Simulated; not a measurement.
# SiGeH₃ (quartet): inputs that go wrong

2 inputs are run for SiGeH₃ (quartet) as typed; the log has to tell whether the result can be used and what must change.

Computed with an electronic-structure code, Gaussian basis. Level: the settings change from run to run.

20 further runs of the same task are left out: 5 that didn't finish, 15 set aside as unsound or not needed.

## 1. What is computed

The geometry is a PBE0/def2-TZVP stationary point (not a proven minimum) of the parent state, kept for this charge and spin. No spin-orbit coupling is included. The filled d shell of Ge may be among the frozen orbitals whatever the setting's name suggests; the logs give the count.

5 atoms, charge 0, spin multiplicity 4.

Atoms are counted from 1 here; the program's logs count them from 0.

Bond lengths: Si1–Ge2 2.323 Å, Si1–H3 1.524 Å, Ge2–H4 1.547 Å, Ge2–H5 1.546 Å. Angles: Ge2–Si1–H3 89.7°, Si1–Ge2–H4 127.4°, Si1–Ge2–H5 123.9°, H4–Ge2–H5 106.5°.

Coordinates:

```xyz
5
GeH3Si
Si   -0.0291    0.0911    1.6863
Ge    0.0129   -0.0156   -0.6336
H     0.2341   -1.4090    1.7523
H    -0.3266   -1.2336   -1.5256
H    -0.0229    1.2257   -1.5544
```

## 2. Try 1

Contents of in.yaml:

```yaml
crystal:
  periodic: [false, false, false]
  atoms:
    - {symbol: Si, position_ang: [-0.029136, 0.091097, 1.686343]}
    - {symbol: Ge, position_ang: [0.012867, -0.015562, -0.633584]}
    - {symbol: H, position_ang: [0.234107, -1.409018, 1.752329]}
    - {symbol: H, position_ang: [-0.326649, -1.233564, -1.525626]}
    - {symbol: H, position_ang: [-0.022892, 1.225734, -1.554392]}
basis:
  gaussian: {orbitals: cc-pVDZ}
magnetization: {spin_polarized: false, initial_magnetization: 3}
correlation: {active_space: {window: {electrons: 5, orbitals: 5}, places: [1, 2]}}
```

Command:

```
dft run in.yaml --threads 1 --pin off --events-out ev --progress --plain --max-ram 2393MiB
```

What it wrote:

```text
Error: invalid value for `correlation.active_space`: name one of window, places and ras
```

It took 0.03 s on 1 thread of Arm Neoverse V1, shared host.

What is wrong: The run was refused. The active space is defined twice. Cure: keep one definition.

## 3. Try 2

Contents of in.yaml:

```yaml
crystal:
  periodic: [false, false, false]
  atoms:
    - {symbol: Si, position_ang: [-0.029136, 0.091097, 1.686343]}
    - {symbol: Ge, position_ang: [0.012867, -0.015562, -0.633584]}
    - {symbol: H, position_ang: [0.234107, -1.409018, 1.752329]}
    - {symbol: H, position_ang: [-0.326649, -1.233564, -1.525626]}
    - {symbol: H, position_ang: [-0.022892, 1.225734, -1.554392]}
basis:
  gaussian: {orbitals: def2-mTZVP}
magnetization: {spin_polarized: false, initial_magnetization: 3}
hamiltonian: {xc: r2scan}
correlation: {active_space: {window: {electrons: 5, orbitals: 5}}}
```

Launched as before.

What it wrote:

```text
Error: invalid value for `correlation.active_space`: it starts from restricted Hartree–Fock orbitals; set hamiltonian.xc: hf without magnetization.spin_polarized
```

It took 0.03 s on 1 thread of Arm Neoverse V1, shared host.

Diagnosis: The run was refused. An active space is asked on a functional's orbitals. Fix: start from Hartree-Fock.

## 4. Summary

```csv
try,level,ended,cause,time
1,"CASSCF(5,5)/cc-pVDZ",refused,the active space is defined twice,0.03 s
2,"CASSCF(5,5)/def2-mTZVP",refused,an active space is asked on a functional's orbitals,0.03 s
```

2 refused.
